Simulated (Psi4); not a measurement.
# CH4AlO2 (SMILES C[O][Al][OH]): UMP2/aug-cc-pVDZ

What is the vertical ionisation energy of CH4AlO2 at UMP2/aug-cc-pVDZ? The job is set up through a Python script.

The calculation is run with Psi4 1.11.

2 further runs of the same task are left out: 2 set aside as unsound or not needed. Runs told in other sessions of the task aren't counted.

## 1. Starting point

CH4AlO2: 8 atoms, total charge 0, spin state doublet. As SMILES, `C[O][Al][OH]`. Geometry: relaxed at PBE0-D4/def2-TZVP. This is one conformer, not always the lowest.

Bond lengths: C1–O2 1.394 Å, O2–Al3 1.683 Å, Al3–O4 1.701 Å, C1–H5 1.097 Å, C1–H6 1.095 Å, C1–H7 1.095 Å, O4–H8 0.956 Å. Angles: C1–O2–Al3 139.7°, O2–Al3–O4 116.5°, O2–C1–H5 112.7°, O2–C1–H6 110.1°, O2–C1–H7 110.0°, Al3–O4–H8 121.5°, H5–C1–H6 108.0°, H5–C1–H7 108.0°, H6–C1–H7 107.9°.

## 2. The energy at UMP2/aug-cc-pVDZ

The input, job.py:

```python
import psi4

psi4.set_memory(1600000000)
psi4.set_num_threads(1)
psi4.core.set_output_file('run.log', False)

geom = psi4.geometry("""
0 2
C      0.292700     1.365900    -0.669900
O     -0.035800     0.282500     0.144300
Al    -0.062600    -1.399600     0.093000
O     -0.601900    -2.191900     1.497900
H      0.661200     1.058300    -1.655900
H     -0.585400     2.002400    -0.820800
H      1.070000     1.971500    -0.192500
H     -0.646300    -3.146000     1.548200
symmetry c1
""")

psi4.set_options({
    'basis': 'aug-cc-pVDZ',
    'reference': 'uhf',
    'puream': True,
    'scf_type': 'pk',
    'num_frozen_docc': 8,
    'mp2_type': 'conv',
    'maxiter': 100,
})

e_tot = psi4.energy("mp2", molecule=geom)
print(f'total energy {e_tot:.8f} hartree = {e_tot * 27.211386:.5f} eV')
```

On the command line:

```bash
$ python job.py
```

run.log:

```text
[...]
  Running in c1 symmetry.
[...]
  Nuclear repulsion =  149.181418560019097
[...]
  Multiplicity = 2
[...]
  Nalpha       = 20
  Nbeta        = 19
[...]
    Number of basis functions: 132
[...]
   @UHF iter   1:  -431.68370105236784   -1.07709e+00   5.53336e-03 DIIS/ADIIS
[...]
   @UHF iter  14:  -431.93300424466645   -1.48930e-11   5.14590e-09 DIIS
[...]
   @S^2 Observed:                7.528386182E-01
[...]
    Orbital Energies [Eh]
    ---------------------
    Alpha Occupied:
       1A    -58.502528     2A    -20.549601     3A    -20.541594
       4A    -11.278614     5A     -4.915507     6A     -3.230832
       7A     -3.227841     8A     -3.226185     9A     -1.331950
      10A     -1.311205    11A     -0.916072    12A     -0.687956
      13A     -0.645687    14A     -0.614514    15A     -0.605419
      16A     -0.544254    17A     -0.497594    18A     -0.461773
      19A     -0.439109    20A     -0.318319
    Alpha Virtual:
      21A      0.027378    22A      0.028245    23A      0.037040
      24A      0.042648    25A      0.069943    26A      0.070868
[...]
  @UHF Final Energy:  -431.93300424466645
   => Energetics <=
    Nuclear Repulsion Energy =            149.1814185600190967
    One-Electron Energy =                -894.9774209919402210
    Two-Electron Energy =                 313.8629981872546750
    Total Energy =                       -431.9330042446664493
  UHF NO Occupations:
  HONO-2 :   18  A 1.9996622
  HONO-1 :   19  A 1.9992351
  HONO-0 :   20  A 1.0000000
  LUNO+0 :   21  A 0.0007649
  LUNO+1 :   22  A 0.0003378
[...]
 Multipole Moments:
 ------------------------------------------------------------------------------------
     Multipole            Electronic (a.u.)      Nuclear  (a.u.)        Total (a.u.)
 ------------------------------------------------------------------------------------
 L = 1.  Multiply by 2.5417464519 to convert [e a0] to [Debye]
 Dipole X            :         -0.5679844            0.8205467            0.2525623
 Dipole Y            :         -5.3114603            4.9455392           -0.3659211
 Dipole Z            :          1.1558049           -1.8696356           -0.7138307
 Magnitude           :                                                    0.8409758
[...]
	SCS-MP2 Total Energy (a.u.)        :  -432.51822238884210
	SOS-MP2 Total Energy (a.u.)        :  -432.46710319831095
	SCSN-MP2 Total Energy (a.u.)       :  -432.20291357067106
[...]
	SOS-PI-MP2 Total Energy (a.u.)     :  -432.55611969058504
[...]
	MP2 Total Energy (a.u.)            :  -432.53144427763038
[...]
```

On the terminal:

```text
total energy -432.53144428 hartree = -11769.78009 eV
```

It took 55 s on 1 thread of Intel Xeon Platinum 8375C at 2.90GHz (Ice Lake), shared host; peak memory 1 GiB.

## 3. The singlet cation at the same level

The input, run.py:

```python
import psi4

psi4.set_memory('1600 MB')
psi4.set_num_threads(1)
psi4.set_output_file('psi4.out', False)

geom = psi4.geometry("""
1 1
C      0.292700     1.365900    -0.669900
O     -0.035800     0.282500     0.144300
Al    -0.062600    -1.399600     0.093000
O     -0.601900    -2.191900     1.497900
H      0.661200     1.058300    -1.655900
H     -0.585400     2.002400    -0.820800
H      1.070000     1.971500    -0.192500
H     -0.646300    -3.146000     1.548200
symmetry c1
""")

psi4.set_options(dict(puream=True, scf_type='pk', num_frozen_docc=8, mp2_type='conv'))

e = psi4.energy("mp2/aug-cc-pVDZ")
print(f'mp2/aug-cc-pVDZ energy: {e:.10f} Eh')
```

On the command line:

```bash
$ python run.py
```

psi4.out:

```text
[...]
  Running in c1 symmetry.
[...]
  Nuclear repulsion =  149.181418560019097
[...]
  Multiplicity = 1
[...]
  Nalpha       = 19
  Nbeta        = 19
[...]
    Number of basis functions: 132
[...]
   @RHF iter   1:  -431.40736625036357   -8.00757e-01   5.26347e-03 DIIS/ADIIS
[...]
   @RHF iter  13:  -431.63797935502220   -2.18847e-11   5.19421e-09 DIIS
[...]
    Orbital Energies [Eh]
    ---------------------
    Doubly Occupied:
       1A    -58.819739     2A    -20.789459     3A    -20.776087
       4A    -11.445360     5A     -5.223224     6A     -3.538535
       7A     -3.538357     8A     -3.535744     9A     -1.545239
      10A     -1.532588    11A     -1.095429    12A     -0.906887
      13A     -0.839370    14A     -0.802639    15A     -0.796364
      16A     -0.744636    17A     -0.724518    18A     -0.643856
      19A     -0.636040
[...]
  @RHF Final Energy:  -431.63797935502220
   => Energetics <=
    Nuclear Repulsion Energy =            149.1814185600190967
    One-Electron Energy =                -885.7706536197101741
    Two-Electron Energy =                 304.9512557046688812
    Total Energy =                       -431.6379793550221962
[...]
 Multipole Moments:
 ------------------------------------------------------------------------------------
     Multipole            Electronic (a.u.)      Nuclear  (a.u.)        Total (a.u.)
 ------------------------------------------------------------------------------------
 L = 1.  Multiply by 2.5417464519 to convert [e a0] to [Debye]
 Dipole X            :         -0.2069149            0.8205467            0.6136317
 Dipole Y            :         -6.8088790            4.9455392           -1.8633398
 Dipole Z            :          0.0677577           -1.8696356           -1.8018779
 Magnitude           :                                                    2.6637085
[...]
	SCS-MP2 Total Energy (a.u.)        :  -432.23131227969230
	SOS-MP2 Total Energy (a.u.)        :  -432.17999942904447
	SCSN-MP2 Total Energy (a.u.)       :  -431.90891120644261
[...]
	SOS-PI-MP2 Total Energy (a.u.)     :  -432.27033610804818
[...]
	MP2 Total Energy (a.u.)            :  -432.24360130198420
[...]
```

The script printed:

```text
mp2/aug-cc-pVDZ energy: -432.2436013020 Eh
```

It took 47 s on 1 thread of Intel Xeon Platinum 8375C at 2.90GHz (Ice Lake), shared host; peak memory 0.99 GiB.

## 4. Summary of results

Level: UMP2/aug-cc-pVDZ, 8 core orbitals frozen.

| quantity | value |
| --- | --- |
| doublet CH4AlO2: total energy | -432.53144 Eh |
| doublet CH4AlO2: HOMO energy (Hartree–Fock orbitals) (highest over α and β) | -8.66 eV |
| doublet CH4AlO2: LUMO energy (Hartree–Fock orbitals) (lowest over α and β) | 0.29 eV |
| doublet CH4AlO2: correlation energy (8 core orbitals frozen) | -598.4 mEh |
| doublet CH4AlO2: ⟨S²⟩ of the reference determinant | 0.753 |
| singlet cation: total energy | -432.24360 Eh |
| singlet cation: HOMO energy (Hartree–Fock orbitals) | -17.31 eV |
| singlet cation: LUMO energy (Hartree–Fock orbitals) | -7.35 eV |
| singlet cation: HOMO–LUMO gap (Hartree–Fock orbitals) | 9.95 eV |
| singlet cation: correlation energy (8 core orbitals frozen) | -605.6 mEh |
| vertical ionisation energy (to the singlet cation) | 7.833 eV |

Removing an electron at fixed nuclei costs 7.83 eV (181 kcal/mol).
